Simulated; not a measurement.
# MgPtC6N6: the cost of one run

Program: an electronic-structure code. Level of theory: DFT PBE, scalar-relativistic, plane waves, PAW. These are calculated values, not measurements.

## Step 1: The starting structure

It takes space group Fm-3m (No. 225, cubic). Conventional cell: a = 10.698 Å, b = 10.698 Å, c = 10.698 Å, α = 90.00°, β = 90.00°, γ = 90.00°. Around Mg (site symmetry m-3m) lie 6 N at 2.17 Å. Pt (site symmetry m-3m) has 6 C at 2.02 Å as nearest neighbours. C (site symmetry 4mm) has 1 N at 1.16 Å as nearest neighbours. N (site symmetry 4mm) has 1 C at 1.16 Å as nearest neighbours.

As a file:

```cif
data_structure
_symmetry_space_group_name_H-M 'Fm-3m'
_symmetry_Int_Tables_number 225
_cell_length_a 10.6978
_cell_length_b 10.6978
_cell_length_c 10.6978
_cell_angle_alpha 90.000
_cell_angle_beta 90.000
_cell_angle_gamma 90.000
_cell_volume 1224.30
loop_
_atom_site_label
_atom_site_type_symbol
_atom_site_symmetry_multiplicity
_atom_site_Wyckoff_symbol
_atom_site_fract_x
_atom_site_fract_y
_atom_site_fract_z
_atom_site_occupancy
Mg1 Mg 4 b 0.50000 0.00000 0.00000 1
Pt1 Pt 4 a 0.00000 0.00000 0.00000 1
C1 C 24 e 0.18863 0.00000 0.00000 1
N1 N 24 e 0.29698 0.00000 0.00000 1
```

The cell was relaxed beforehand at this level, from a generated guess; it is a trial structure. At a tolerance of 0.02 Å it has space group Fm-3m (No. 225); it has 21.86 Å³/atom, an uncorrected energy of +0.11 eV/atom over the elements.

## Step 2: Static run: bands, density of states and charges

input.yaml

```yaml
crystal:
  lattice:
    - [0.0, 5.3489114346, 5.3489114346]
    - [5.3489114346, 0.0, 5.3489114346]
    - [5.3489114346, 5.3489114346, 0.0]
  atoms:
    - { symbol: Mg, position: [0.5, 0.5, 0.5] }
    - { symbol: Pt, position: [0.0, 0.0, 0.0] }
    - { symbol: C, position: [0.8113710986, 0.1886289014, 0.1886289014] }
    - { symbol: C, position: [0.1886289014, 0.8113710986, 0.1886289014] }
    - { symbol: C, position: [0.1886289014, 0.1886289014, 0.8113710986] }
    - { symbol: C, position: [0.1886289014, 0.8113710986, 0.8113710986] }
    - { symbol: C, position: [0.8113710986, 0.1886289014, 0.8113710986] }
    - { symbol: C, position: [0.8113710986, 0.8113710986, 0.1886289014] }
    - { symbol: "N", position: [0.7030205715, 0.2969794285, 0.2969794285] }
    - { symbol: "N", position: [0.2969794285, 0.7030205715, 0.2969794285] }
    - { symbol: "N", position: [0.2969794285, 0.2969794285, 0.7030205715] }
    - { symbol: "N", position: [0.2969794285, 0.7030205715, 0.7030205715] }
    - { symbol: "N", position: [0.7030205715, 0.2969794285, 0.7030205715] }
    - { symbol: "N", position: [0.7030205715, 0.7030205715, 0.2969794285] }
basis:
  ecutwfc: 420
kpoints:
  mp_grid: { grid: [4, 4, 4] }
  band_path:
    path:
      - [[0.0, 0.0, 0.0], [0.5, 0.0, 0.5], [0.625, 0.25, 0.625]]
      - [[0.375, 0.375, 0.75], [0.0, 0.0, 0.0], [0.5, 0.5, 0.5], [0.5, 0.25, 0.75], [0.5, 0.0, 0.5]]
    npoints: 10
hamiltonian:
  xc: pbe
scf:
  occupations: { method: gaussian, width: 0.02 }
  n_extra_bands: 35
output:
  forces: true
  stress: true
  eigenvalues: true
  populations: true
  dos: { projected: true, de: 0.02, nscf_kmesh: { grid: [6, 6, 6] } }
  bader: false
```

Started as:

```console
dft run input.yaml --threads 1 --pin off --max-ram 2560MiB --backend cpu --events-out ev --progress --plain --runs-dir out
```

Q: Estimate wall time and peak memory on 1 thread of Intel Xeon 6975P-C (Granite Rapids), shared host.

About 61 s, with a peak of 1 GiB.
